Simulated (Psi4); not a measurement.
# InSiNH6 (SMILES N[SiH2][InH2]) at r2SCAN/def2-SVP (core potential)

Aim: the vertical singlet–triplet gap of InSiNH6 at r2SCAN/def2-SVP (core potential), from 2 runs. 

The calculation is run with Psi4 1.11.

2 further runs of the same task are left out: 2 set aside as unsound or not needed. Runs told in other sessions of the task aren't counted.

## (1) Starting point

The species is InSiNH6 (9 atoms), meant as a singlet with charge 0. SMILES: `N[SiH2][InH2]`. The shape is that of a PBE0-D4/def2-TZVP optimisation. This is one conformer, not always the lowest.

Bond lengths: N1–Si2 1.729 Å, Si2–In3 2.572 Å, N1–H4 1.007 Å, N1–H5 1.008 Å, Si2–H6 1.491 Å, Si2–H7 1.501 Å, In3–H8 1.735 Å, In3–H9 1.730 Å. Some angles: N1–Si2–In3 109.0°, N1–Si2–H6 107.5°, N1–Si2–H7 115.0°, In3–Si2–H6 111.6°, In3–Si2–H7 108.8°, Si2–N1–H4 119.3°, Si2–N1–H5 120.1°, Si2–In3–H8 120.6°, Si2–In3–H9 122.7°, H6–Si2–H7 104.9°.

## (2) Energy and gradient at r2SCAN/def2-SVP (core potential)

input.json

```json
{
 "schema_name": "qcschema_input",
 "schema_version": 1,
 "molecule": {
  "schema_name": "qcschema_molecule",
  "schema_version": 2,
  "symbols": ["N", "Si", "In", "H", "H", "H", "H", "H", "H"],
  "geometry": [-1.68469084, 1.11758403, -2.52542999, 0.70637963, 1.40595624, -0.3187968, 0.50493482, -2.37236218, 2.73273295, -2.07038394, -0.59375195, -3.26280113, -1.95718935, 2.48687958, -3.82197109, 0.32125344, 3.84842725, 1.03027868, 3.32383928, 1.57244111, -1.39972014, -1.04161704, -5.13400794, 1.87441934, 1.897474, -2.33135512, 5.6910992],
  "molecular_charge": 0,
  "molecular_multiplicity": 1,
  "fix_symmetry": "c1"
 },
 "driver": "gradient",
 "model": {
  "method": "r2scan",
  "basis": "def2-SVP"
 },
 "keywords": {
  "reference": "rks",
  "puream": true,
  "e_convergence": 1e-09,
  "d_convergence": 1e-08,
  "scf_type": "pk",
  "dft_radial_points": 99,
  "dft_spherical_points": 590
 }
}
```

Command:

```console
$ psi4 --qcschema input.json -n 1 --memory 2200MB
```

stdout:

```text
[...]
    !!!  WARNING: ECP capability is in beta. Please check occupations closely.  !!!
[...]
  Running in c1 symmetry.
[...]
  Nuclear repulsion =  171.526686787740260
[...]
  Multiplicity = 1
[...]
  Nalpha       = 24
  Nbeta        = 24
[...]
    Number of basis functions: 88
[...]
   @RKS iter   1:  -537.55405112768369   -8.34148e-01   8.82539e-03 DIIS/ADIIS
[...]
   @RKS iter  12:  -537.84327890658312   -8.41283e-12   6.34906e-09 DIIS
[...]
    Orbital Energies [Eh]
    ---------------------
    Doubly Occupied:
       1A    -65.818384     2A    -14.150095     3A     -5.207323
       4A     -4.613812     5A     -3.552563     6A     -3.551911
       7A     -3.551330     8A     -3.023808     9A     -3.011095
      10A     -3.010631    11A     -0.799830    12A     -0.716326
      13A     -0.709736    14A     -0.708670    15A     -0.706928
      16A     -0.703533    17A     -0.492913    18A     -0.455234
      19A     -0.386710    20A     -0.360936    21A     -0.316477
      22A     -0.259740    23A     -0.239053    24A     -0.215487
[...]
  @RKS Final Energy:  -537.84327890658312
   => Energetics <=
    Nuclear Repulsion Energy =            171.5266867877402603
    One-Electron Energy =               -1155.8235062475077939
    Two-Electron Energy =                 493.2464342399206885
    DFT Exchange-Correlation Energy =     -46.7928936867362566
    Empirical Dispersion Energy =           0.0000000000000000
    VV10 Nonlocal Energy =                  0.0000000000000000
    Total Energy =                       -537.8432789065831230
[...]
 Multipole Moments:
 ------------------------------------------------------------------------------------
     Multipole            Electronic (a.u.)      Nuclear  (a.u.)        Total (a.u.)
 ------------------------------------------------------------------------------------
 L = 1.  Multiply by 2.5417464519 to convert [e a0] to [Debye]
 Dipole X            :          6.7842000           -6.9317617           -0.1475618
 Dipole Y            :        -41.6736782           41.6890252            0.0153470
 Dipole Z            :         43.5617610          -44.1356534           -0.5738924
 Magnitude           :                                                    0.5927583
[...]
  -Total Gradient:
     Atom            X                  Y                   Z
    ------   -----------------  -----------------  -----------------
       1        0.002951439473     0.000132437107    -0.003988994965
       2       -0.002172109970     0.000282014722    -0.001970660808
       3       -0.000066461972    -0.000247404933     0.000069774135
       4        0.001530038979     0.006127518037     0.003402260633
       5        0.001333352985    -0.004981529792     0.005067711099
       6       -0.000150478020    -0.002387926531    -0.001677249272
       7       -0.003539705873    -0.000217181138     0.000236629017
       8        0.000726283909     0.001223215677     0.000330501857
       9       -0.000606339526     0.000085508338    -0.001403912860
[...]
```

It took 33 s on 1 thread of Intel Xeon 6975P-C (Granite Rapids), shared host; peak memory 1.2 GiB.

## (3) The triplet: a single-point energy at U-r2SCAN/def2-SVP (core potential)

h6innsi.xyz

```xyz
9
H6InNSi
N     -0.891500     0.591400    -1.336400
Si     0.373800     0.744000    -0.168700
In     0.267200    -1.255400     1.446100
H     -1.095600    -0.314200    -1.726600
H     -1.035700     1.316000    -2.022500
H      0.170000     2.036500     0.545200
H      1.758900     0.832100    -0.740700
H     -0.551200    -2.716800     0.991900
H      1.004100    -1.233700     3.011600
```

run_ase.py

```python
import numpy as np
from ase.calculators.psi4 import Psi4
from ase.io import read

mol = read('h6innsi.xyz')
calc = Psi4(atoms=mol, method='r2scan', basis='def2-SVP', memory='2200MB', num_threads=1, charge=0, multiplicity=3, label='calc', reference='uks')
calc.psi4.set_options({'puream': True, 'e_convergence': 1e-09, 'd_convergence': 1e-08, 'scf_type': 'pk', 'dft_radial_points': 99, 'dft_spherical_points': 590, 'maxiter': 100})
mol.calc = calc

print(f'energy: {mol.get_potential_energy():.6f} eV')
```

Command:

```console
$ python run_ase.py
```

calc.dat:

```text
[...]
    !!!  WARNING: ECP capability is in beta. Please check occupations closely.  !!!
[...]
  Running in c1 symmetry.
[...]
  Nuclear repulsion =  171.526686821222199
[...]
  Multiplicity = 3
[...]
  Nalpha       = 25
  Nbeta        = 23
[...]
    Number of basis functions: 88
[...]
   @UKS iter   1:  -537.45112881110867   -7.33536e-01   8.61729e-03 ADIIS/DIIS
[...]
   @UKS iter  18:  -537.72635476054813   -1.47793e-12   5.05095e-09 DIIS
[...]
   @S^2 Observed:                2.005386024E+00
[...]
    Orbital Energies [Eh]
    ---------------------
    Alpha Occupied:
       1A    -65.881475     2A    -14.199250     3A     -5.268158
       4A     -4.604465     5A     -3.616925     6A     -3.612183
       7A     -3.610697     8A     -3.010403     9A     -3.003387
      10A     -3.002435    11A     -0.846368    12A     -0.707701
      13A     -0.706922    14A     -0.699729    15A     -0.697181
      16A     -0.691695    17A     -0.542714    18A     -0.498326
      19A     -0.417485    20A     -0.395147    21A     -0.357327
      22A     -0.284089    23A     -0.267221    24A     -0.265881
      25A     -0.117656
    Alpha Virtual:
[...]
  @UKS Final Energy:  -537.72635476054813
   => Energetics <=
    Nuclear Repulsion Energy =            171.5266868212221993
    One-Electron Energy =               -1154.7014511819756990
    Two-Electron Energy =                 492.1628211011711755
    DFT Exchange-Correlation Energy =     -46.7144115009659160
    Empirical Dispersion Energy =           0.0000000000000000
    VV10 Nonlocal Energy =                  0.0000000000000000
    Total Energy =                       -537.7263547605481335
  UHF NO Occupations:
  HONO-2 :   23  A 1.9988140
  HONO-1 :   24  A 1.0000000
[...]
 Multipole Moments:
 ------------------------------------------------------------------------------------
     Multipole            Electronic (a.u.)      Nuclear  (a.u.)        Total (a.u.)
 ------------------------------------------------------------------------------------
 L = 1.  Multiply by 2.5417464519 to convert [e a0] to [Debye]
 Dipole X            :          6.7876010           -6.9317618           -0.1441607
 Dipole Y            :        -40.7421078           41.6890252            0.9469174
 Dipole Z            :         42.5825749          -44.1356534           -1.5530785
 Magnitude           :                                                    1.8246884
[...]
```

The script printed:

```text
energy: -14632.279415 eV
```

Wall time 57 s (1 thread of Intel Xeon 6975P-C (Granite Rapids), shared host); peak memory 1.2 GiB.

## (4) Summary of results

At r2SCAN/def2-SVP (core potential):

```
                                        quantity          value
                           singlet: total energy  -537.84328 Eh
                          singlet: dipole moment         1.51 D
                            singlet: HOMO energy       -5.86 eV
                            singlet: LUMO energy       -2.38 eV
                          singlet: HOMO–LUMO gap        3.48 eV
               singlet: largest force on an atom     0.372 eV/Å
                           triplet: total energy  -537.72635 Eh
                          triplet: dipole moment         4.64 D
     triplet: HOMO energy (highest over α and β)       -3.20 eV
                                   triplet: ⟨S²⟩          2.005
vertical energy of the triplet above the singlet       3.182 eV
```

**Reading.** At this shape the triplet lies 3.18 eV (73 kcal/mol) above the singlet. The largest force (singlet) is 0.37 eV/Å: the shape isn't a stationary point for this species at this level.
